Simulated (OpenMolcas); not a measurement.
# C9H12 (cumene) at RI-MP2/ANO-XS-VDZP (DKH2, RICD fitting)

Aim: the energy change on altering one bond length of C9H12 (cumene) at RI-MP2/ANO-XS-VDZP (DKH2, RICD fitting), from 2 runs. 

The calculation is run with OpenMolcas 26.06.

## 1. The structure to begin with

The species is C9H12 (21 atoms), typed as a singlet with charge 0. SMILES: `CC(C)c1ccccc1`. The shape is that of a GFN2-xTB optimisation.

Some bond lengths: C1–C2 1.530 Å, C2–C3 1.530 Å, C2–C4 1.509 Å, C4–C5 1.390 Å, C5–C6 1.383 Å, C6–C7 1.385 Å, C7–C8 1.383 Å, C4–C9 1.389 Å, C8–C9 1.384 Å, C1–H10 1.088 Å, C1–H11 1.087 Å, C1–H12 1.088 Å, C2–H13 1.096 Å, C3–H14 1.087 Å, C3–H15 1.088 Å, C3–H16 1.088 Å. Some angles: C1–C2–C3 110.8°, C1–C2–C4 110.8°, C3–C2–C4 110.9°, C2–C4–C5 121.2°, C2–C4–C9 120.4°, C5–C4–C9 118.4°, C4–C5–C6 120.8°, C5–C6–C7 120.2°, C6–C7–C8 119.5°, C7–C8–C9 120.1°.

## 2. A single-point energy at RI-MP2/ANO-XS-VDZP (DKH2, RICD fitting)

Input file job.input:

```
&GATEWAY
  COORD
  21
  angstrom
  C        1.008430      -1.654360      -1.310380
  C        0.836400      -1.120300       0.113150
  C        0.072290      -2.123340       0.980030
  C        0.142590       0.219960       0.103610
  C       -1.148560       0.358610      -0.392590
  C       -1.777090       1.590200      -0.398050
  C       -1.124460       2.707970       0.093560
  C        0.160620       2.583510       0.590020
  C        0.786180       1.348820       0.593620
  H        1.545130      -0.933200      -1.923140
  H        0.042400      -1.843960      -1.771870
  H        1.570940      -2.585500      -1.297830
  H        1.833180      -0.984570       0.548480
  H       -0.910300      -2.327010       0.561620
  H        0.619770      -3.061570       1.041520
  H       -0.058320      -1.731680       1.986660
  H       -1.671870      -0.503320      -0.779500
  H       -2.781280       1.679050      -0.787310
  H       -1.616090       3.669750       0.089670
  H        0.678720       3.449750       0.975560
  H        1.791320       1.261180       0.983150
  BASIS = ANO-XS-VDZP
  GROUP = NoSym
  RICD

&SEWARD
  RELATIVISTIC = R02E00

&SCF
  PRORBITALS = 1 1

&MBPT2
  FROZEN = 9
```

Run with:

```sh
$ export MOLCAS_MEM=1860
$ pymolcas job.input > job.log
```

Log:

```text
--- Start Module: gateway ---

                                              &GATEWAY

                       available to each process: 1.9 GB of memory, 1 thread

++    Symmetry information:
      ---------------------

                    Character Table for C1

                             E
                    a        1  x, y, xy, Rz, z, xz, Ry, yz, Rx, I
--

++    Basis set information:
      ----------------------

      Basis set label: C.ANO-XS...3S2P1D.

      Electronic valence basis set:
      ------------------
      Associated Effective Charge   6.000000 au
      Associated Actual Charge      6.000000 au
      Nuclear Model: Finite nucleus - Gaussian distribution
        Gaussian exponent, Xi/bohr**(-2):  6.80775E+08

[... 119 lines left out ...]
      Nuclear repulsion energy =  425.56823850
[... 44 lines left out ...]
                                   SCF        iterations: Energy and convergence statistics
[... 20 lines left out ...]
 *                                             SCF/KS-DFT Program, Final results                                             *
[... 121 lines left out ...]
      Dipole Moment (debye):
[... 34 lines left out ...]
      Nuclear repulsion energy =  425.56823850
[... 32 lines left out ...]
      ********************************************************************************************************
      *                                               Results                                                *
      ********************************************************************************************************

       SCF energy                           =     -347.9488108880 a.u.
       Second-order correlation energy      =       -1.2161695485 a.u.
       ( Opposite-Spin contribution         =       -0.9086882329 )

       Total energy                         =     -349.1649804366 a.u.

       Reference weight ( Cref**2 )         =        0.69358

::    Total MBPT2 energy                             -349.1649804366

       Zeroth-order energy (E0)             =      191.3797990579 a.u.

       Shanks-type energy S1(E)             =     -349.1677290598 a.u.

--- Stop Module: mbpt2 /rc=_RC_ALL_IS_WELL_ ---
--- Module mbpt2 spent 1 second ---

.##################.
.# Happy landing! #.
.##################.

    Timing: Wall=21.31 User=20.47 System=0.77
```

Wall time 22 s (1 thread of Intel Xeon Platinum 8488C (Sapphire Rapids), shared host); peak memory 0.15 GiB.

## 3. The distorted shape, same level

Input file job.input:

```
>>> EXPORT MOLCAS_PRINT=2

&GATEWAY
  COORD
  21
  angstrom
  C        0.003265      -1.566718      -1.699920
  C       -0.168765      -1.032658      -0.276390
  C       -0.932875      -2.035698       0.590490
  C       -0.862575       0.307602      -0.285930
  C       -2.153725       0.446252      -0.782130
  C       -2.782255       1.677842      -0.787590
  C       -2.129625       2.795612      -0.295980
  C       -0.844545       2.671152       0.200480
  C       -0.218985       1.436462       0.204080
  H        0.539965      -0.845558      -2.312680
  H       -0.962765      -1.756318      -2.161410
  H        0.565775      -2.497858      -1.687370
  H        0.828015      -0.896928       0.158940
  H       -1.915465      -2.239368       0.172080
  H       -0.385395      -2.973928       0.651980
  H       -1.063485      -1.644038       1.597120
  H       -2.677035      -0.415678      -1.169040
  H       -3.786445       1.766692      -1.176850
  H       -2.621255       3.757392      -0.299870
  H       -0.326445       3.537392       0.586020
  H        1.791320       1.261180       0.983150
  BASIS=ANO-XS-VDZP
  GROUP=NoSym
  RICD

&SEWARD
  RELATIVISTIC=R02E00

&SCF
  PRORBITALS=1 1

&MBPT2
  FROZEN=9
```

Run with:

```sh
$ export MOLCAS_MEM=1860
$ pymolcas job.input > job.log
```

Log:

```text
--- Start Module: gateway ---

                                              &GATEWAY

                       available to each process: 1.9 GB of memory, 1 thread

++    Symmetry information:
      ---------------------

                    Character Table for C1

                             E
                    a        1  x, y, xy, Rz, z, xz, Ry, yz, Rx, I
--

++    Basis set information:
      ----------------------

      Basis set label: C.ANO-XS...3S2P1D.

      Electronic valence basis set:
      ------------------
      Associated Effective Charge   6.000000 au
      Associated Actual Charge      6.000000 au
      Nuclear Model: Finite nucleus - Gaussian distribution
        Gaussian exponent, Xi/bohr**(-2):  6.80775E+08

[... 121 lines left out ...]
      Nuclear repulsion energy =  421.95901019
[... 44 lines left out ...]
                                   SCF        iterations: Energy and convergence statistics
[... 23 lines left out ...]
 *                                             SCF/KS-DFT Program, Final results                                             *
[... 121 lines left out ...]
      Dipole Moment (debye):
[... 34 lines left out ...]
      Nuclear repulsion energy =  421.95901019
[... 32 lines left out ...]
      ********************************************************************************************************
      *                                               Results                                                *
      ********************************************************************************************************

       SCF energy                           =     -347.7631061642 a.u.
       Second-order correlation energy      =       -1.2416294824 a.u.
       ( Opposite-Spin contribution         =       -0.9300737472 )

       Total energy                         =     -349.0047356466 a.u.

       Reference weight ( Cref**2 )         =        0.67465

::    Total MBPT2 energy                             -349.0047356466

       Zeroth-order energy (E0)             =      187.3885686637 a.u.

       Shanks-type energy S1(E)             =     -349.0076231063 a.u.

--- Stop Module: mbpt2 /rc=_RC_ALL_IS_WELL_ ---

.##################.
.# Happy landing! #.
.##################.

    Timing: Wall=24.37 User=23.55 System=0.75
```

It took 25 s on 1 thread of Intel Xeon Platinum 8488C (Sapphire Rapids), shared host; peak memory 0.15 GiB.

## 4. Outcome

Level: RI-MP2/ANO-XS-VDZP (DKH2, RICD fitting), 9 core orbitals frozen.

| quantity | value |
| --- | --- |
| first shape: total energy | -349.16498 Eh |
| first shape: dipole moment (mean-field density) | 0.29 D |
| first shape: HOMO energy (Hartree–Fock orbitals) | -8.74 eV |
| first shape: LUMO energy (Hartree–Fock orbitals) | 3.81 eV |
| first shape: HOMO–LUMO gap (Hartree–Fock orbitals) | 12.55 eV |
| first shape: correlation energy (9 core orbitals frozen) | -1216.2 mEh |
| distorted shape: total energy | -349.00474 Eh |
| distorted shape: dipole moment (mean-field density) | 1.69 D |
| distorted shape: HOMO energy (Hartree–Fock orbitals) | -9.18 eV |
| distorted shape: LUMO energy (Hartree–Fock orbitals) | 1.33 eV |
| distorted shape: HOMO–LUMO gap (Hartree–Fock orbitals) | 10.50 eV |
| distorted shape: correlation energy (9 core orbitals frozen) | -1241.6 mEh |
| energy change with the C9–H21 bond stretched from 1.082 to 2.163 Å | 4.360 eV |

What this shows: One bond (distorted shape) is far stretched, which a spin-restricted single reference describes badly; perturbation theory on it can break down and give far too much correlation. With the C9–H21 bond stretched from 1.082 to 2.163 Å the energy rises by 4.36 eV (421 kJ/mol). The first shape isn't relaxed at this level, so the change isn't measured from a minimum. A restricted reference can't describe the breaking bond well at this length. Mulliken charges (distorted shape) of the mean-field density run from -0.44 on C3 to +0.19 on H20.
